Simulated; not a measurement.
# H on a two-dimensional sheet of AlP of the honeycomb type: a line through a two-coordinate scan

How does the energy of H on a two-dimensional sheet of AlP of the honeycomb type (2 atoms of substrate and one adsorbate in a 1 × 1 cell) vary with position of H3 along the long diagonal of the hexagonal surface cell, from above Al1, at height of H3 above the plane of Al1 = 2.07 Å?

Program: an electronic-structure code. Level of theory: DFT PBE+D3(BJ), scalar-relativistic, plane waves, PAW. These are calculated values, not measurements.

18 further runs of the same task are left out: 18 set aside as unsound or not needed.

**1. The structure to begin with**

It takes space group P3m1 (No. 156, trigonal). Conventional cell: a = 3.926 Å, b = 3.926 Å, c = 17.009 Å, α = 90.00°, β = 90.00°, γ = 120.00°. Around Al (site symmetry 3m) lie 1 H at 2.07 Å and 3 P at 2.27 Å. P (site symmetry 3m) is surrounded by 3 Al at 2.27 Å. Around H (site symmetry 3m) lie 1 Al at 2.07 Å.

Structure file:

```xyz
3
Lattice="3.9263 0.0000 0.0000 -1.9632 3.4003 0.0000 0.0000 0.0000 17.0088" Properties=species:S:1:pos:R:3 pbc="T T T"
Al    0.0000    2.2669    4.0088
P     1.9632    1.1334    4.0000
H     0.0000    2.2669    6.0788
```

This is the geometry of the first run shown, built on a cell relaxed beforehand with the same method.

**2. Plan of the line**

Atoms count from 1 in the order of the input.

H is moved along a line over the surface and along the normal, above a rigid substrate.

First coordinate, position of H3 along the long diagonal of the hexagonal surface cell, from above Al1: 9 values from 0.00 to 6.04 Å, periodic. Second coordinate, height of H3 above the plane of Al1: 8 values from −0.30 to 3.27 Å.

Nothing else is relaxed. Points are written as (first, second).

**3. Grid point (0.00 Å, 2.07 Å)**

A dipole layer in the vacuum cancels the field that periodic copies would set up if the slab's two faces differ.

The input, input.yaml:

```yaml
crystal:
  lattice:
    - [3.9263056458, 0.0, 0.0]
    - [-1.9631528229, 3.4002804323, 0.0]
    - [0.0, 0.0, 17.0087508995]
  atoms:
    - { symbol: Al, position: [0.3333333333, 0.6666666667, 0.2356875542] }
    - { symbol: P, position: [0.6666666667, 0.3333333333, 0.2351730602] }
    - { symbol: H, position: [0.3333333333, 0.6666666667, 0.3573896129], spin: 1.0 }
basis:
  ecutwfc: 420
kpoints:
  mp_grid: { grid: [9, 9, 1] }
hamiltonian:
  xc: pbe
  pseudopotentials: { kind: paw, paw: { folder: soft_1 } }
  dispersion: d3bj
scf:
  occupations: { method: gaussian, width: 0.05 }
output:
  forces: true
  eigenvalues: true
  populations: true
magnetization:
  spin_polarized: true
efield:
  axis: 3
  dipole_correction: true
  ramp_width: 0.04
```

The run is started by

```sh
$ dft run input.yaml --threads 1 --pin off --max-ram 3072MiB --backend cpu --events-out ev --progress --plain --runs-dir out
```

What it wrote, cut to the lines that bear on the results:

```text
Warning: RAYON_NUM_THREADS=1 ignored (pool sized by the plan → 1); use --threads N
[...]
Pseudopotentials: kind: paw
Pseudopotential: Al, paw, valence charge 3, recommended cutoff 420 eV (normal), <dir>
Pseudopotential: P, paw, valence charge 5, recommended cutoff 420 eV (normal), <dir>
Pseudopotential: H, paw, valence charge 1, recommended cutoff 420 eV (normal), <dir>
Functional definition: PBE
[...]
Crystal: 3 atoms, lattice volume = 227.076 Å³
Basis set: ecut = 420 eV, 4497 PW (Γ), exchange–correlation on 54×54×240 points (8 copies of the dense FFT grid, shifted against one another)
Bands: 9, of which v1, the nominal top of the filled ones, is band 5 counted from 1 (4 counted from 0)
Symmetry: 6 space group operations
k-points: 12 of 81 (time reversal used)
[...]
Starting moments: Σ|m| = 1 μB on 1 of 3 sites
[...]
SCF iter   1: F=—  HF=-1308.228182 eV  |F-HF|=—  |Δ(HF+E_count)|=         —  Δρ=1.25e-2 (↑1.25e-2 ↓1.00e-2)  dr2=2.00e0  dr2_m=1.47e-2  M=1.000 μB ∫|m|=1.011 μB  β_m=0.30  ethr=3.10e-3  p=0.000 e·Å  D=1.52e-7 V/Å  ΔV_dip=-0.00 eV  dr2_dipole=6.63e-4  V_vac-E_F(+/−)=6.61/6.61 eV  ⟨swp⟩=9.5 [...]
spin-set hold released at iteration 10 (site moments contracting): the magnetisation degrees of freedom join the quasi-Newton model from the next iteration; the mixer history was flushed
[...]
density mixer auto → broyden: gapped, with few screened modes (density of states about μ 0.61 of a free-electron gas's, 8 screened modes)
[...]
this state was not tested for a lower state beside it, because the mixer in use, unlike msr1, does not test its closes by its own steps (another_mixer; see scf.mixing.algorithm and scf.lower_state_search)
SCF converged after 18 iterations
Magnetization: 1.0000 μB (5.0000 up, 4.0000 down)
Absolute magnetization: 1.0369 μB (∫|ρ↑−ρ↓|, with the PAW one-centre terms)
Spin contamination: 0.0090 ħ² per cell (⟨S²⟩ above its minimum at these occupations)
Per-site moments (μB) at R_I (Å): [(-0.005607930907487977, 0.8538750001586586), (0.22245485155521313, 0.9350840863380127), (0.38640026533733374, 0.8538750001586586)]
Free energy (F): -1307.833155 eV
[...]
E sigma→0 (E₀):  -1307.832895 eV
Entropy (-TS):   -0.000521 eV (-0.174 meV/atom)
Fermi energy:    -3.576385 eV
Dipole field:    D = -0.074288 V/Å  (p = -0.093224 e·Å, saw-weighted, corrected)
Work function:   Φ+ = 6.1736 eV   Φ− = 4.9100 eV
Levels:          The Fermi level and band energies are counted from a zero that moves with the ramp; work functions are not
[...]
--- Forces (eV/Å), atoms counted from 1 ---
  atom   1  Al     0.00000000     0.00000000     1.57581412
  atom   2  P      0.00000000    -0.00000000    -0.53527629
  atom   3  H      0.00000000    -0.00000000    -1.04058773
[...]
--- Band table (eV; the first three rows and the last of 24) ---
  k-point 0 ↑: bands = ["-14.6454", "-7.0538", "-4.8747", "-4.8747", "-4.1278", "-0.6327", "0.6469", "0.8048", "0.8048"]
[...]
--- Löwdin populations: 3 sites ---
  site symbol       q [e]    m [muB]
     0     Al      2.5703    -0.0580
     1      P      5.2978     0.5139
     2      H      1.0279     0.5305
  spilling = 0.011548 (of n_electrons = 9.000000)
```

Wall time 23 s (1 thread of Arm Neoverse N1, shared host); peak memory 0.38 GiB.

This gives work function 6.17 eV (top face), 4.91 eV (bottom face); gap on the mesh 0.05 eV, too small against the smearing to count; dipole along +c -0.093 e·Å per cell.

**4. Grid point (0.76 Å, 2.07 Å)**

Changes to input.yaml since step 3:

```diff
@@ -8,3 +8,3 @@
     - { symbol: P, position: [0.6666666667, 0.3333333333, 0.2351730602] }
-    - { symbol: H, position: [0.3333333333, 0.6666666667, 0.3573896129], spin: 1.0 }
+    - { symbol: H, position: [0.4444444444, 0.5555555556, 0.3573896129], spin: 1.0 }
 basis:
```

The run is started by

```sh
$ dft run input.yaml --threads 1 --pin off --max-ram 3072MiB --backend cpu --events-out ev --progress --plain --runs-dir out
```

What it wrote, cut to the lines that bear on the results:

```text
Warning: RAYON_NUM_THREADS=1 ignored (pool sized by the plan → 1); use --threads N
[...]
[... 5 set-up lines as earlier in the session ...]
[...]
Crystal: 3 atoms, lattice volume = 227.076 Å³
Basis set: ecut = 420 eV, 4497 PW (Γ), exchange–correlation on 54×54×240 points (8 copies of the dense FFT grid, shifted against one another)
Bands: 9, of which v1, the nominal top of the filled ones, is band 5 counted from 1 (4 counted from 0)
Symmetry: 2 space group operations
k-points: 25 of 81 (time reversal used)
[...]
Starting moments: Σ|m| = 1 μB on 1 of 3 sites
[...]
Free energy (F): -1307.727977 eV
[...]
E sigma→0 (E₀):  -1307.727471 eV
Entropy (-TS):   -0.001014 eV (-0.338 meV/atom)
Fermi energy:    -3.323024 eV
Dipole field:    D = -0.066627 V/Å  (p = -0.083611 e·Å, saw-weighted, corrected)
Work function:   Φ+ = 5.8851 eV   Φ− = 4.7519 eV
Levels:          The Fermi level and band energies are counted from a zero that moves with the ramp; work functions are not
[...]
--- Forces (eV/Å), atoms counted from 1 ---
  atom   1  Al     0.31320841    -0.18083096     1.22123934
  atom   2  P     -0.10780576     0.06224168    -0.29865271
  atom   3  H     -0.20539573     0.11858528    -0.92260013
[...]
--- Band table (eV; the first three rows and the last of 50) ---
  k-point 0 ↑: bands = ["-14.6240", "-7.0952", "-4.9072", "-4.8794", "-3.8187", "-0.8408", "0.7052", "0.7463", "0.8010"]
[...]
--- Löwdin populations: 3 sites ---
  site symbol       q [e]    m [muB]
     0     Al      2.5054     0.0146
     1      P      5.3485     0.3604
     2      H      1.0383     0.5713
  spilling = 0.011982 (of n_electrons = 9.000000)
```

Wall time 42 s (1 thread of Arm Neoverse N1, shared host); peak memory 0.43 GiB.

From the log: work function 5.89 eV (top face), 4.75 eV (bottom face); dipole along +c -0.084 e·Å per cell.

**5. A run with other settings**

Changes to input.yaml since step 4:

```diff
@@ -9,4 +9,2 @@
     - { symbol: H, position: [0.4444444444, 0.5555555556, 0.3573896129], spin: 1.0 }
-basis:
-  ecutwfc: 420
 kpoints:
@@ -19,2 +17,4 @@
   occupations: { method: gaussian, width: 0.05 }
+  convergence: { dr2_threshold: 0.0001 }
+  n_extra_bands: 16
 output:
@@ -22,3 +22,2 @@
   eigenvalues: true
-  populations: true
 magnetization:
```

The run is started by

```sh
$ dft run input.yaml --threads 1 --pin off --max-ram 3072MiB --backend cpu --events-out ev --progress --plain --runs-dir out
```

What it wrote, cut to the lines that bear on the results:

```text
Warning: scf.convergence.dr2_threshold = 1e-4 eV is looser than this run's default, which is 1e-7 eV or tighter. The error in the forces grows as the threshold's square root, so leave the key out unless less accurate forces are enough
Warning: RAYON_NUM_THREADS=1 ignored (pool sized by the plan → 1); use --threads N
scf.n_extra_bands = 16 over 5 filled bands (N_el = 9.0): the run solves 21 bands
[...]
[... 5 set-up lines as earlier in the session ...]
[...]
Crystal: 3 atoms, lattice volume = 227.076 Å³
Basis set: ecut = 420 eV, 4497 PW (Γ), exchange–correlation on 54×54×240 points (8 copies of the dense FFT grid, shifted against one another)
Bands: 21, of which v1, the nominal top of the filled ones, is band 5 counted from 1 (4 counted from 0)
[...]
Spin contamination: 0.0093 ħ² per cell (⟨S²⟩ above its minimum at these occupations)
Per-site moments (μB) at R_I (Å): [(0.0035302550637832547, 0.9089855066159382), (0.16698838500136517, 0.935084086245019), (0.427105823864199, 0.9089855066159382)]
Free energy (F): -1307.727977 eV
[...]
E sigma→0 (E₀):  -1307.727470 eV
Entropy (-TS):   -0.001013 eV (-0.338 meV/atom)
Fermi energy:    -3.322570 eV
Dipole field:    D = -0.066561 V/Å  (p = -0.083528 e·Å, saw-weighted, corrected)
Work function:   Φ+ = 5.8841 eV   Φ− = 4.7520 eV
Levels:          The Fermi level and band energies are counted from a zero that moves with the ramp; work functions are not
[...]
--- Forces (eV/Å), atoms counted from 1 ---
  atom   1  Al     0.31310872    -0.18077340     1.22098787
  atom   2  P     -0.10773630     0.06220158    -0.29868680
  atom   3  H     -0.20531202     0.11853695    -0.92238393
[...]
--- Band table (eV; the first three rows and the last of 50) ---
  k-point 0 ↑: bands = ["-14.6235", "-7.0948", "-4.9067", "-4.8789", "-3.8183", "-0.8402", "0.7058", "0.7468", "0.8016", "2.1168", "2.3445", "3.6992", "4.1051", "4.8037", "5.9596", "5.9968", "6.6273", "7.1203", "7.8357", "8.7819", "9.5369"]
[...]
```

Run time: 50 s. Hardware: 1 thread of Arm Neoverse N1, shared host; peak memory 0.5 GiB.

**6. A look at that input**

This run ends as converged, with warnings (force scf threshold loose, stability check not made). Its log warns: «scf.convergence.dr2_threshold = 1e-4 eV is looser than this run's default, which is 1e-7 eV or tighter. The error in the forces grows as the threshold's square root ...»

The threshold asked is loose, but the program put off the close and ended at dr2 = 4.1e-7, so little accuracy was lost here.

To undo it: delete scf.convergence.dr2_threshold (the default then holds).

| run | ending | energy change | gap (eV) | abs. moment (μB) | force (eV/Å) | cycles | time |
| --- | --- | --- | --- | --- | --- | --- | --- |
| step 4 | converged | 0 | 0.00 | 1.00 | 1.27 | 19 | 42 s |
| altered | converged | 0.0 meV/atom | 0.00 | 1.00 | 1.27 | 15 | 50 s |

With the changed convergence setting and band count the energy agrees within 0.5 meV/atom. Cost: 15 SCF cycles against 19.

**7. Point (1.51 Å, 2.07 Å)**

Changes to input.yaml since step 4:

```diff
@@ -8,3 +8,3 @@
     - { symbol: P, position: [0.6666666667, 0.3333333333, 0.2351730602] }
-    - { symbol: H, position: [0.4444444444, 0.5555555556, 0.3573896129], spin: 1.0 }
+    - { symbol: H, position: [0.5555555556, 0.4444444444, 0.3573896129], spin: 1.0 }
 basis:
@@ -23,2 +23,6 @@
   populations: true
+  write_density: true
+  write_potential: true
+  elf: true
+  volumetric_format: npy
 magnetization:
```

The run is started by

```sh
$ dft run input.yaml --threads 1 --pin off --max-ram 3072MiB --backend cpu --events-out ev --progress --plain --runs-dir out
```

What it wrote, cut to the lines that bear on the results:

```text
Warning: RAYON_NUM_THREADS=1 ignored (pool sized by the plan → 1); use --threads N
[...]
[... 5 set-up lines as earlier in the session ...]
[...]
Crystal: 3 atoms, lattice volume = 227.076 Å³
Basis set: ecut = 420 eV, 4497 PW (Γ), exchange–correlation on 54×54×240 points (8 copies of the dense FFT grid, shifted against one another)
Bands: 9, of which v1, the nominal top of the filled ones, is band 5 counted from 1 (4 counted from 0)
[... 1 set-up line as earlier in the session ...]
k-points: 25 of 81 (time reversal used)
[...]
Starting moments: Σ|m| = 1 μB on 1 of 3 sites
[...]
WARN: The output density's exchange-correlation potential varies sharply where the density is thin. Do not read a vacuum level from v_tot or v_xc, or from such a field of the output density. On a cell that repeats whose density bears no net charge and no dipole along the vacuum's axis use [...]
Per-site moments (μB) at R_I (Å): [(0.023276089373741028, 0.935084086245019), (0.09628675163364885, 0.9123772387928283), (0.4553554307494435, 0.9123772387928283)]
Free energy (F): -1307.491158 eV
[...]
E sigma→0 (E₀):  -1307.491157 eV
Entropy (-TS):   -0.000000 eV (-0.000 meV/atom)
Fermi energy:    -2.370962 eV
Dipole field:    D = -0.069548 V/Å  (p = -0.087275 e·Å, saw-weighted, corrected)
Work function:   Φ+ = 5.0472 eV   Φ− = 3.8643 eV
Levels:          The Fermi level and band energies are counted from a zero that moves with the ramp; work functions are not
[...]
--- Forces (eV/Å), atoms counted from 1 ---
  atom   1  Al     0.11620574    -0.06709141     0.37916284
  atom   2  P      0.17816285    -0.10286237     0.07597105
  atom   3  H     -0.29436503     0.16995173    -0.45513817
[...]
--- Band table (eV; the first three rows and the last of 50) ---
  k-point 0 ↑: bands = ["-14.8539", "-7.3034", "-5.1539", "-5.1037", "-3.3375", "-1.5108", "0.4735", "0.4878", "0.7843"]
[...]
--- Löwdin populations: 3 sites ---
  site symbol       q [e]    m [muB]
     0     Al      2.4175     0.1173
     1      P      5.3714     0.1921
     2      H      1.0912     0.6611
  spilling = 0.013319 (of n_electrons = 9.000000)
```

Wall time 44 s (1 thread of Arm Neoverse N1, shared host); peak memory 0.43 GiB.

From the log: gap on the mesh 0.30 eV (a mesh can miss band crossings, so it may be none); dipole along +c -0.087 e·Å per cell.

By site:

| atom | moment in the atom's sphere (μB) | Löwdin electrons |
| --- | --- | --- |
| Al1 | 0.02 | 2.42 |
| P2 | 0.10 | 5.37 |
| H3 | 0.46 | 1.09 |

Axes a, b and c in the maps are those of this run's conventional cell (a, b, c = 6.801, 3.926, 17.009 Å).

Density in a lattice plane of the grid's cell (edges 6.80 and 17.01 Å, at 0.000 of the third edge), which holds Al and P and H.

Ten even steps from ' ' (0.00 e/Å³) to '@' (0.69 e/Å³):
```
                    
                    
                    
                    
                    
                    
                    
                    
                    
                    
                    
          ....      
        ..##@@..    
      ....::====..  
    ::  ..##@@++**..
    ....::++@@@@==  
            ....    
                    
                    
                    
```
Columns run along the first of these edges and rows up along the second, over one cell in 10 and 20 even steps from the bottom left corner. Atoms in the plane (fractional): Al at (0.33, 0.24), P at (0.67, 0.24), H at (0.56, 0.36).

ELF in the same plane.

Ten even steps from ' ' (0.00) to '@' (1.00):
```
                    
                    
                    
                    
                    
                    
                    
                    
                    
        ..**==      
        ##@@@@++    
        @@@@@@@@    
        %%@@@@++    
    ::::--++**##**..
  ..::  ::@@==  ##::
    ::..==@@##**##::
    ..::::++**##**..
            ::==--  
              ..    
                    
```
Columns run along the first of these edges and rows up along the second, over one cell in 10 and 20 even steps from the bottom left corner. Atoms in the plane (fractional): Al at (0.33, 0.24), P at (0.67, 0.24), H at (0.56, 0.36).

Both are smooth fields of the valence electrons: close to the nuclei they are not physical.

Spin density (up less down) in a lattice plane of the grid's cell (edges 6.80 and 17.01 Å, at 0.000 of the third edge), which holds Al and P and H.

Values in e/Å³, 12 rows by 6 columns:
```
0.00 0.00 0.00 0.00 0.00 0.00
0.00 0.00 0.00 0.00 0.00 0.00
0.00 0.00 0.00 0.00 0.00 0.00
0.00 0.00 0.00 0.00 0.00 0.00
0.00 0.00 0.00 0.00 0.00 0.00
0.00 0.00 0.00 0.00 0.00 0.00
0.00 0.00 0.00 0.03 0.01 0.00
0.00 0.00 0.01 0.17 0.02 0.00
0.00 0.00 0.00 0.01 0.03 0.00
0.00 0.01 0.02 0.00 0.04 0.02
0.00 0.00 0.00 0.00 0.00 0.00
0.00 0.00 0.00 0.00 0.00 0.00
```
Columns run along the first of these edges and rows up along the second, over one cell in 6 and 12 even steps from the bottom left corner. Atoms in the plane (fractional): Al at (0.33, 0.24), P at (0.67, 0.24), H at (0.56, 0.36).

The highest ELF values outside the cores: 1.00 beside H, off the lines to its neighbours, 1.1 Å from H; 1.00 at H; 0.95 on the P–Al line, 1.2 Å from P.

**8. The run at (2.27 Å, 2.07 Å)**

Changes to input.yaml since step 7:

```diff
@@ -8,3 +8,3 @@
     - { symbol: P, position: [0.6666666667, 0.3333333333, 0.2351730602] }
-    - { symbol: H, position: [0.5555555556, 0.4444444444, 0.3573896129], spin: 1.0 }
+    - { symbol: H, position: [0.6666666667, 0.3333333333, 0.3573896129], spin: 1.0 }
 basis:
```

The run is started by

```sh
$ dft run input.yaml --threads 1 --pin off --max-ram 3072MiB --backend cpu --events-out ev --progress --plain --runs-dir out
```

What it wrote, cut to the lines that bear on the results:

```text
[...]
WARN: The output density's exchange-correlation potential varies sharply where the density is thin. Do not read a vacuum level from v_tot or v_xc, or from such a field of the output density. On a cell that repeats whose density bears no net charge and no dipole along the vacuum's axis use [...]
this state was not tested for a lower state beside it, because the mixer in use, unlike msr1, does not test its closes by its own steps (another_mixer; see scf.mixing.algorithm and scf.lower_state_search)
SCF converged after 16 iterations
Magnetization: 1.0000 μB (5.0000 up, 4.0000 down)
Absolute magnetization: 1.0486 μB (∫|ρ↑−ρ↓|, with the PAW one-centre terms)
Spin contamination: 0.0095 ħ² per cell (⟨S²⟩ above its minimum at these occupations)
Per-site moments (μB) at R_I (Å): [(0.05199092164751526, 0.9350840863380127), (0.03182769474017215, 0.8574847465263395), (0.4327894361715765, 0.8574847465263395)]
Free energy (F): -1307.334351 eV
[...]
E sigma→0 (E₀):  -1307.333774 eV
Entropy (-TS):   -0.001154 eV (-0.385 meV/atom)
Fermi energy:    -1.867352 eV
Dipole field:    D = -0.056729 V/Å  (p = -0.071189 e·Å, saw-weighted, corrected)
Work function:   Φ+ = 4.4947 eV   Φ− = 3.5298 eV
Levels:          The Fermi level and band energies are counted from a zero that moves with the ramp; work functions are not
[...]
--- Forces (eV/Å), atoms counted from 1 ---
  atom   1  Al    -0.00000000     0.00000000    -0.32241448
  atom   2  P      0.00000000    -0.00000000     0.62503701
  atom   3  H     -0.00000000    -0.00000000    -0.30270533
[...]
--- Band table (eV; the first three rows and the last of 24) ---
  k-point 0 ↑: bands = ["-14.9992", "-7.4467", "-5.2424", "-5.2424", "-3.2353", "-1.8394", "0.3639", "0.3639", "0.8553"]
[...]
--- Löwdin populations: 3 sites ---
  site symbol       q [e]    m [muB]
     0     Al      2.4217     0.2248
     1      P      5.3193     0.0447
     2      H      1.1345     0.6921
  spilling = 0.013834 (of n_electrons = 9.000000)
```

Wall time 22 s (1 thread of Arm Neoverse N1, shared host); peak memory 0.38 GiB.

Read from this run: work function 4.49 eV (top face), 3.53 eV (bottom face); dipole along +c -0.071 e·Å per cell.

Site by site:

| atom | moment in the atom's sphere (μB) | Löwdin electrons |
| --- | --- | --- |
| Al1 | 0.05 | 2.42 |
| P2 | 0.03 | 5.32 |
| H3 | 0.43 | 1.13 |

Density in a lattice plane of the grid's cell (edges 3.93 and 17.01 Å, at 0.333 of the third edge), which holds P and H.

Ten even steps from '0' (0.00 e/Å³) to '9' (1.18 e/Å³):
```
000000
000000
000000
000000
000000
000000
000000
000000
000000
000000
000000
000010
000191
000131
212625
101454
000000
000000
000000
000000
```
Columns run along the first of these edges and rows up along the second, over one cell in 6 and 20 even steps from the bottom left corner. Atoms in the plane (fractional): P at (0.67, 0.24), H at (0.67, 0.36).

ELF in the same plane.

Ten even steps from '0' (0.00) to '9' (1.00):
```
000000
000000
000000
000000
000000
000000
000000
000000
000000
000363
101999
505999
102999
313565
737707
626858
313676
101232
000000
000000
```
Columns run along the first of these edges and rows up along the second, over one cell in 6 and 20 even steps from the bottom left corner. Atoms in the plane (fractional): P at (0.67, 0.24), H at (0.67, 0.36).

Both are smooth fields of the valence electrons: close to the nuclei they are not physical.

Spin density (up less down) in a lattice plane of the grid's cell (edges 3.93 and 17.01 Å, at 0.333 of the third edge), which holds P and H.

Ten even steps from '0' (-0.02 e/Å³) to '9' (0.70 e/Å³):
```
000000
000000
000000
000000
000000
000000
000000
000000
000000
000000
000000
000010
000191
000000
000000
000000
000000
000000
000000
000000
```
Columns run along the first of these edges and rows up along the second, over one cell in 6 and 20 even steps from the bottom left corner. Atoms in the plane (fractional): P at (0.67, 0.24), H at (0.67, 0.36).

Outside the cores ELF peaks at 1.00 beside H, off the lines to its neighbours, 1.3 Å from H; 1.00 at H; 0.95 on the Al–P line, 1.1 Å from Al.

(Part 1 of 2 ends here.)
